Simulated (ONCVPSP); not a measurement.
# An ONCV potential for fluorine, from input to tests

Do these settings give a usable potential? It is generated, then checked for transferability, scattering, ghosts and hardness.

The numbers are computed with ONCVPSP 4.0.1.1 (patched build) (PBEsol, scalar-relativistic, spin-unpolarised reference atom).

## 1. Starting point

Typed settings, in words:

| Property | Result |
| --- | --- |
| element | fluorine (F, Z = 9) |
| type | optimised norm-conserving Vanderbilt (ONCV) |
| frozen core | [He] |
| valence charge | 7 |
| reference configuration | 2s2 2p5 |
| partial waves | 2s: rc 0.70 bohr, ncon 4, nbas 8, qcut 10.1 1/bohr, 1 projector; 2p: rc 1.45 bohr, ncon 4, nbas 7, qcut 8.9 1/bohr, 2 projectors, debl 3.6 Ha; d scattering state at 0.46 Ha: rc 1.35 bohr, ncon 4, nbas 8, qcut 6.4 1/bohr, 2 projectors, debl 3.9 Ha |
| local potential | polynomial inside 0.45 bohr (lpopt 5, dvloc0 0 Ha) |
| core correction | not asked for |

## 2. The generation run

Contents of F.dat:

```
# ATOM AND REFERENCE CONFIGURATION
# atsym  z   nc   nv     iexc    psfile
  F 9.00    1    2  -116133      upf
#
#   n    l    f
    1    0    2.00
    2    0    2.00
    2    1    5.00
#
# PSEUDOPOTENTIAL AND OPTIMIZATION
# lmax
    2
#
#   l,   rc,      ep,       ncon, nbas, qcut
    0    0.70    0.00    4    8   10.10
    1    1.45    0.00    4    7    8.90
    2    1.35    0.46    4    8    6.40
#
# LOCAL POTENTIAL
# lloc, lpopt,  rc(5),   dvloc0
    4    5    0.45    0.00
#
# VANDERBILT-KLEINMAN-BYLANDER PROJECTORs
# l, nproj, debl
    0    1    2.50
    1    2    3.60
    2    2    3.90
#
# MODEL CORE CHARGE
# icmod, fcfact, rcfact
    0    0.00    0.00
#
# LOG DERIVATIVE ANALYSIS
# epsh1, epsh2, depsh
   -3.00    5.00    0.02
#
# OUTPUT GRID
# rlmax, drl
    6.00    0.01
#
# TEST CONFIGURATIONS
# ncnf
    4
# nvcnf
#   n    l    f
    2
    2    0    2.00
    2    1    4.00
#
    2
    2    0    2.00
    2    1    3.00
#
    2
    2    0    2.00
    2    1    2.00
#
    2
    2    0    2.00
    2    1    4.50
#
```

On the command line:

```bash
$ oncvpsp.x < F.dat > F.out
```

What the program wrote to F.out (without the consistency checks and plot data):

```text
ONCVPSP  (Optimized Norm-Conservinng Vanderbilt PSeudopotential)
scalar-relativistic version 4.0.1.1, modified

#   n    l    f        energy (Ha)
    1    0    2.00    -2.4297297E+01
    2    0    2.00    -1.0922101E+00
    2    1    5.00    -4.0614829E-01

Reference configufation results
  iterations    20
  all-electron total energy (Ha)   -9.94479506D+01

Begin loop to  construct optimized pseudo wave functions
and semi-local pseudopoentials for all angular momenta

Calculating optimized projector #   1

 for l=   0

    Fraction of norm inside rc  0.269061
    Optimizing pswf for qcut=  10.11 a_B^-1,  ecut=  51.08 Ha
    Residual kinetic energy error=  1.34D-03 Ha

    Energy error per electron        Cutoff
         Ha          eV             Ha
         0.01000     0.27211       36.86
         0.00100     0.02721       54.10
         0.00010     0.00272      277.76
         0.00001     0.00027      355.32

   Wellstate for l =  1  n =  5
     eigenvalue =   3.1939
     asymptotic potential =   3.6939
     half-point radius =  3.7320

Calculating optimized projector #   1

 for l=   1

    Fraction of norm inside rc  0.767677
    Optimizing pswf for qcut=   8.91 a_B^-1,  ecut=  39.67 Ha
    Residual kinetic energy error=  1.50D-05 Ha

    Energy error per electron        Cutoff
         Ha          eV             Ha
         0.01000     0.27211       24.91
         0.00100     0.02721       31.13
         0.00010     0.00272       35.85
         0.00001     0.00027       45.59

Calculating optimized projector #   2

 for l=   1

    Fraction of norm inside rc  0.094529
    Optimizing pswf for qcut=   8.91 a_B^-1,  ecut=  39.67 Ha
    Residual kinetic energy error=  1.31D-04 Ha

    Energy error per electron        Cutoff
         Ha          eV             Ha
         0.01000     0.27211       26.35
         0.00100     0.02721       33.87
         0.00010     0.00272       41.18
         0.00001     0.00027       88.24

   Wellstate for l =  2  n =  3
     eigenvalue =   0.4600
     asymptotic potential =   0.9600
     half-point radius =  5.5126

   Wellstate for l =  2  n =  5
     eigenvalue =   4.3600
     asymptotic potential =   4.8600
     half-point radius =  3.0658

Calculating optimized projector #   1

 for l=   2

    Fraction of norm inside rc  0.009249
    Optimizing pswf for qcut=   6.41 a_B^-1,  ecut=  20.55 Ha
    Residual kinetic energy error=  1.37D-05 Ha

    Energy error per electron        Cutoff
         Ha          eV             Ha
         0.01000     0.27211        1.89
         0.00100     0.02721        6.72
         0.00010     0.00272       14.30
         0.00001     0.00027       21.91

Calculating optimized projector #   2

 for l=   2

    Fraction of norm inside rc  0.142177
    Optimizing pswf for qcut=   6.41 a_B^-1,  ecut=  20.55 Ha
    Residual kinetic energy error=  4.97D-03 Ha

    Energy error per electron        Cutoff
         Ha          eV             Ha
         0.01000     0.27211       18.05
         0.00100     0.02721       25.88
         0.00010     0.00272       58.23
         0.00001     0.00027      139.17

Construct Vanderbilt / Kleinmman-Bylander projectors

B matrix Hermiticity error, ll=   1
   1   2    1.2834E-04

  Orthonormal projector coefficients -7.5421E+00 -2.2817E+00

B matrix Hermiticity error, ll=   2
   1   2   -2.5090E-05

  Orthonormal projector coefficients -2.7796E+01 -4.3087E+00

Pseudoatom total energy  -23.666472

Diagnostic tests using Vanderbilt-Kleinman-Bylander pseudopotentials
  1 or more projectors used as specified by nproj input data

   l    rcore       rmatch      e in        delta e   norm test  slope test

   0   0.7004018   0.7216675  -1.0922101  -0.0000311   0.9999995   0.9998990

   1   1.4531180   1.4972378  -0.4061483  -0.0000030   1.0000431   1.0000523
   1   1.4531180   1.4972378   3.1938517   0.0000549   1.0001040   1.0001040

   2   1.3524621   1.3935258   0.4600000   0.0000255   0.9997325   0.9997325
   2   1.3524621   1.3935258   4.3600000   0.0000400   0.9998178   0.9998178

 Testing for bound ghosts
   n   l    E NL Schr. Eq   E Basis Diag.   E Cutoff

   1   0       -1.092241       -0.975852    379.81

   2   1       -0.406151       -0.403832    105.22

       2                       -0.568589    186.37  WARNING - GHOST(-)

 Testing for highly-localized positive-energy ghosts
       l    <radius>/rc     E Basis Diag.   E Cutoff

Test configuration 0

   n   l     f        eae           eps        diff
   1   0  2.0000  -24.29729709
   2   0  2.0000   -1.09221012   -1.09224125   -3.11D-05
   2   1  5.0000   -0.40614829   -0.40615125   -2.95D-06

    Total energies and differences
      AE_ref= -9.94479506D+01  AE_tst= -9.94479506D+01  dif=  0.00D+00
      PS_ref= -2.36664716D+01  PS_tst= -2.36664716D+01  dif=  0.00D+00
      PSP excitation error=  0.00D+00

Test configuration 1

   n   l     f        eae           eps        diff
   1   0  2.0000  -25.05871057
   2   0  2.0000   -1.73391728   -1.73377649    1.41D-04
   2   1  4.0000   -1.03707069   -1.03274574    4.32D-03

    Total energies and differences
      AE_ref= -9.94479506D+01  AE_tst= -9.87380723D+01  dif=  7.10D-01
      PS_ref= -2.36664716D+01  PS_tst= -2.29581445D+01  dif=  7.08D-01
      PSP excitation error=  1.55D-03

Test configuration 2

   n   l     f        eae           eps        diff
   1   0  2.0000  -26.01773783
   2   0  2.0000   -2.48991970   -2.48524512    4.67D-03
   2   1  3.0000   -1.79621314   -1.77782506    1.84D-02

    Total energies and differences
      AE_ref= -9.94479506D+01  AE_tst= -9.73313756D+01  dif=  2.12D+00
      PS_ref= -2.36664716D+01  PS_tst= -2.15616703D+01  dif=  2.10D+00
      PSP excitation error=  1.18D-02

Test configuration 3

   n   l     f        eae           eps        diff
   1   0  2.0000  -27.15917811
   2   0  2.0000   -3.34176194   -3.32427518    1.75D-02
   2   1  2.0000   -2.66750771   -2.61900255    4.85D-02

    Total energies and differences
      AE_ref= -9.94479506D+01  AE_tst= -9.51084546D+01  dif=  4.34D+00
      PS_ref= -2.36664716D+01  PS_tst= -1.93705011D+01  dif=  4.30D+00
      PSP excitation error=  4.35D-02

Test configuration 4

   n   l     f        eae           eps        diff
   1   0  2.0000  -24.65183087
   2   0  2.0000   -1.39705573   -1.39732003   -2.64D-04
   2   1  4.5000   -0.70409978   -0.70278445    1.32D-03

    Total energies and differences
      AE_ref= -9.94479506D+01  AE_tst= -9.91719592D+01  dif=  2.76D-01
      PS_ref= -2.36664716D+01  PS_tst= -2.33907319D+01  dif=  2.76D-01
      PSP excitation error=  2.52D-04
```

Run time: 3 s. Hardware: 1 thread of Neoverse-V1, shared host.

Partial waves on a coarse radial grid (AE all-electron, PS pseudo):

| r (bohr) | 2s AE | 2s PS | 2p AE | 2p PS |
| --- | --- | --- | --- | --- |
| 0.072 | -0.4386 | 0.0746 | 0.0808 | 0.0277 |
| 0.145 | -0.3653 | 0.1611 | 0.2428 | 0.1082 |
| 0.217 | -0.1091 | 0.2681 | 0.4124 | 0.2291 |
| 0.290 | 0.1860 | 0.3993 | 0.5647 | 0.3780 |
| 0.362 | 0.4490 | 0.5408 | 0.6861 | 0.5332 |
| 0.435 | 0.6638 | 0.6865 | 0.7787 | 0.6817 |
| 0.507 | 0.8208 | 0.8204 | 0.8422 | 0.8056 |
| 0.580 | 0.9281 | 0.9268 | 0.8818 | 0.8989 |
| 0.652 | 0.9910 | 0.9909 | 0.9011 | 0.9556 |
| 0.725 | 1.0198 | 1.0198 | 0.9047 | 0.9786 |
| 0.798 | 1.0215 | 1.0215 | 0.8960 | 0.9726 |
| 0.870 | 1.0033 | 1.0033 | 0.8783 | 0.9455 |
| 0.942 | 0.9712 | 0.9712 | 0.8543 | 0.9057 |
| 1.015 | 0.9287 | 0.9287 | 0.8253 | 0.8594 |
| 1.088 | 0.8800 | 0.8800 | 0.7932 | 0.8125 |
| 1.160 | 0.8284 | 0.8284 | 0.7597 | 0.7687 |
| 1.232 | 0.7753 | 0.7753 | 0.7253 | 0.7285 |
| 1.305 | 0.7213 | 0.7213 | 0.6901 | 0.6908 |
| 1.378 | 0.6684 | 0.6684 | 0.6552 | 0.6552 |
| 1.450 | 0.6178 | 0.6178 | 0.6213 | 0.6213 |
| 1.522 | 0.5694 | 0.5694 | 0.5883 | 0.5882 |
| 1.595 | 0.5229 | 0.5229 | 0.5558 | 0.5558 |
| 1.668 | 0.4791 | 0.4791 | 0.5245 | 0.5245 |
| 1.740 | 0.4387 | 0.4387 | 0.4949 | 0.4949 |
| 1.812 | 0.4011 | 0.4011 | 0.4666 | 0.4666 |
| 1.885 | 0.3657 | 0.3657 | 0.4393 | 0.4392 |

## 3. Transferability, from the output's test configurations

The tests as a table, with energies relative to 2s2 2p5.

| valence configuration | charge | ΔE all-electron (eV) | error AE − PS (meV) |
| --- | --- | --- | --- |
| 2s2 2p4 | +1 | 19.317 | +42 |
| 2s2 2p3 | +2 | 57.596 | +321 |
| 2s2 2p2 | +3 | 118.083 | +1184 |
| 2s2 2p4.5 | +0.5 | 7.510 | +6.9 |

## 4. Scattering by logarithmic derivatives

Taken from the files of the generation run. The phase is arctan(r·R′/R) of the radial function R, unwrapped, with energies in Ha. A pole is an energy at which the radial function vanishes at the test radius. The pseudo phase is shifted by a multiple of π to meet the all-electron one at the reference energy. Levels narrower than the energy grid can be missing from the poles. The last column is the largest difference on the grid between −0.5 and +0.5 Ha.

```tsv
channel	radius (bohr)	reference (Ha)	poles AE	poles PS	window around the reference with phases within 0.05 rad (Ha)	largest difference near zero (rad)
s	0.71	-1.09	none	none	the whole range	0.002
p	1.47	-0.41	0.28	0.28	the whole range	0.000
d	1.37	0.46	none	-0.56	above -0.5	0.006
```

Phases (rad) along the scan:

| E (Ha) | d AE | d PS | p AE | p PS |
| --- | --- | --- | --- | --- |
| -2.98 | 1.234 | 4.372 | 1.153 | 1.152 |
| -2.54 | 1.209 | 4.348 | 1.089 | 1.088 |
| -2.10 | 1.180 | 4.318 | 0.989 | 0.988 |
| -1.66 | 1.143 | 4.280 | 0.806 | 0.804 |
| -1.22 | 1.096 | 4.232 | 0.387 | 0.385 |
| -0.78 | 1.035 | 4.165 | -0.511 | -0.512 |
| -0.34 | 0.951 | 0.957 | -1.197 | -1.197 |
| 0.10 | 0.832 | 0.832 | -1.494 | -1.495 |
| 0.54 | 0.652 | 0.652 | -1.664 | -1.665 |
| 0.98 | 0.375 | 0.377 | -1.802 | -1.803 |
| 1.42 | -0.020 | -0.017 | -1.954 | -1.955 |
| 1.86 | -0.458 | -0.453 | -2.172 | -2.174 |
| 2.30 | -0.807 | -0.804 | -2.556 | -2.558 |
| 2.74 | -1.041 | -1.039 | -3.203 | -3.204 |
| 3.18 | -1.195 | -1.194 | -3.809 | -3.809 |
| 3.62 | -1.302 | -1.301 | -4.144 | -4.144 |
| 4.06 | -1.380 | -1.379 | -4.324 | -4.324 |
| 4.50 | -1.440 | -1.440 | -4.432 | -4.434 |
| 4.94 | -1.490 | -1.489 | -4.506 | -4.508 |

## 5. Convergence and ghost test

From the same output: the cutoffs (Ha) at which the residual kinetic energy of the hardest occupied pseudo-wave falls to 1 and 0.1 mHa per electron are 54 Ha and 278 Ha.

The program's own ghost test: GHOST(-) flagged for d at -15.5 eV; no localised positive-energy state flagged.

Cutoff (Ha) at which the first wave of each channel reaches a given error (Ha per electron):

| error | s | p | d |
| --- | --- | --- | --- |
| 1.0e-02 | 36.9 | 24.9 | 1.9 |
| 3.2e-03 | 45.0 | 28.4 | 3.8 |
| 1.0e-03 | 54.1 | 31.1 | 6.7 |
| 3.2e-04 | 108.0 | 33.5 | 10.5 |
| 1.0e-04 | 277.8 | 35.9 | 14.3 |
| 3.2e-05 | 327.6 | 38.3 | 17.9 |
| 1.0e-05 | 355.3 | 45.6 | 21.9 |

## 6. Outcome

```
                                                quantity                   value
  cutoffs for 1 and 0.1 mHa per electron, occupied waves        54 Ha and 278 Ha
                                            bound ghosts          d at -15.47 eV
                                          GHOST(+) flags      none at low energy
                            largest test error (AE − PS)  +1184 meV, for 2s2 2p2
largest phase difference near zero energy, channels read               0.006 rad
```

It has a bound ghost (d), a state that the atom doesn't have, and that rules the file out. The worst unpolarised test, 2s2 2p2, is off by 1184 meV on 118.1 eV; by total energies transferability rates as poor. That test lies far up in energy; among those under 40 eV, nearer to bonding, the largest error is 42 meV. The potential is hard: the looser tolerance needs 54 Ha. The tighter tolerance needs 278 Ha, and converged work needs a cutoff nearer that. At the looser tolerance the 2s wave is the slowest; 2p needs 31 Ha. Near zero energy the phases of the channels with partial waves agree within 0.006 rad. The pseudo curves have a pole with no partner nearby in the atom's: d at -0.56 Ha.
